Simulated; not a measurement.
# LiSi16C16: the cost of one run

Method: DFT PBE, scalar-relativistic, plane waves, PAW.

2 further runs of the same task are left out: 2 set aside as unsound or not needed.

### 1 Starting point

The structure is hexagonal, space group P6_3mc (No. 186). Conventional cell: a = 3.094 Å, b = 3.094 Å, c = 10.129 Å, α = 90.00°, β = 90.00°, γ = 120.00°. Si (site symmetry 3m) is surrounded by 4 C at 1.90 Å. Around Si (site symmetry 3m) lie 4 C at 1.89 to 1.90 Å. Around C (site symmetry 3m) lie 4 Si at 1.89 to 1.90 Å. C (site symmetry 3m) is surrounded by 4 Si at 1.90 Å.

Coordinates:

```cif
data_structure
_symmetry_space_group_name_H-M 'P6_3mc'
_symmetry_Int_Tables_number 186
_cell_length_a 3.0941
_cell_length_b 3.0941
_cell_length_c 10.1293
_cell_angle_alpha 90.000
_cell_angle_beta 90.000
_cell_angle_gamma 120.000
_cell_volume 83.98
loop_
_atom_site_label
_atom_site_type_symbol
_atom_site_symmetry_multiplicity
_atom_site_Wyckoff_symbol
_atom_site_fract_x
_atom_site_fract_y
_atom_site_fract_z
_atom_site_occupancy
Si1 Si 2 b 0.66667 0.33333 0.93784 1
Si2 Si 2 a 0.00000 0.00000 0.68790 1
C1 C 2 b 0.66667 0.33333 0.74981 1
C2 C 2 a 0.00000 0.00000 0.50045 1
```

It goes back to an entry of the Materials Project.

This cell was relaxed beforehand with the same method: volume 10.50 Å³/atom, gap on the mesh 2.22 eV.

### 2 The defect cell, relaxed

The supercell's rows are 0 -2 0; -2 0 0; 0 0 -1 in vectors of the relaxed cell. Atom 33 is the Li that will move.

input.yaml reads:

```yaml
crystal:
  lattice:
    - [3.0941201811, -5.3591733586, 0.0]
    - [-6.1882403624, 1.0e-10, 0.0]
    - [0.0, 0.0, -10.1293391981]
  atoms:
    - { symbol: Si, position: [0.3333333333, 0.1666666667, 0.0621558122] }
    - { symbol: Si, position: [0.8333333333, 0.1666666667, 0.0621558122] }
    - { symbol: Si, position: [0.3333333333, 0.6666666667, 0.0621558122] }
    - { symbol: Si, position: [0.8333333333, 0.6666666667, 0.0621558122] }
    - { symbol: Si, position: [0.1666666667, 0.3333333333, 0.5621558122] }
    - { symbol: Si, position: [0.6666666667, 0.3333333333, 0.5621558122] }
    - { symbol: Si, position: [0.1666666667, 0.8333333333, 0.5621558122] }
    - { symbol: Si, position: [0.6666666667, 0.8333333333, 0.5621558122] }
    - { symbol: Si, position: [0.5, 0.5, 0.3121004435] }
    - { symbol: Si, position: [1.0, 0.5, 0.3121004435] }
    - { symbol: Si, position: [0.5, 1.0, 0.3121004435] }
    - { symbol: Si, position: [1.0, 1.0, 0.3121004435] }
    - { symbol: Si, position: [0.5, 0.5, 0.8121004435] }
    - { symbol: Si, position: [1.0, 0.5, 0.8121004435] }
    - { symbol: Si, position: [0.5, 1.0, 0.8121004435] }
    - { symbol: Si, position: [1.0, 1.0, 0.8121004435] }
    - { symbol: C, position: [0.3333333333, 0.1666666667, 0.2501925541] }
    - { symbol: C, position: [0.8333333333, 0.1666666667, 0.2501925541] }
    - { symbol: C, position: [0.3333333333, 0.6666666667, 0.2501925541] }
    - { symbol: C, position: [0.8333333333, 0.6666666667, 0.2501925541] }
    - { symbol: C, position: [0.1666666667, 0.3333333333, 0.7501925541] }
    - { symbol: C, position: [0.6666666667, 0.3333333333, 0.7501925541] }
    - { symbol: C, position: [0.1666666667, 0.8333333333, 0.7501925541] }
    - { symbol: C, position: [0.6666666667, 0.8333333333, 0.7501925541] }
    - { symbol: C, position: [0.0, 0.0, 0.4995521901] }
    - { symbol: C, position: [0.5, 0.0, 0.4995521901] }
    - { symbol: C, position: [0.0, 0.5, 0.4995521901] }
    - { symbol: C, position: [0.5, 0.5, 0.4995521901] }
    - { symbol: C, position: [0.0, 0.0, 0.9995521901] }
    - { symbol: C, position: [0.5, 0.0, 0.9995521901] }
    - { symbol: C, position: [0.0, 0.5, 0.9995521901] }
    - { symbol: C, position: [0.5, 0.5, 0.9995521901] }
    - { symbol: Li, position: [0.6830384932, 0.8555312201, 0.1522666432] }
total_charge: 1
basis:
  ecutwfc: 420
  xc_grid: 2
kpoints:
  mp_grid: { grid: [2, 2, 2], shift: [0.0, 0.0, 0.0] }
hamiltonian:
  xc: pbe
scf:
  occupations: { method: gaussian, width: 0.02 }
output:
  forces: true
  stress: false
  eigenvalues: true
relax:
  adjacent_minimum: "off"
  f_tol: 0.02
  max_steps: 60
```

Run with:

```sh
> dft run input.yaml --threads 4 --pin off --max-ram 10240MiB --backend cpu --events-out ev --progress --plain --runs-dir out
```

**Question.** How long does this run take on 4 threads of Intel Xeon at 2.50GHz (Skylake/Cascade Lake), shared host, and how much memory does it need?

About 39 s, with a peak of 1.2 GiB.
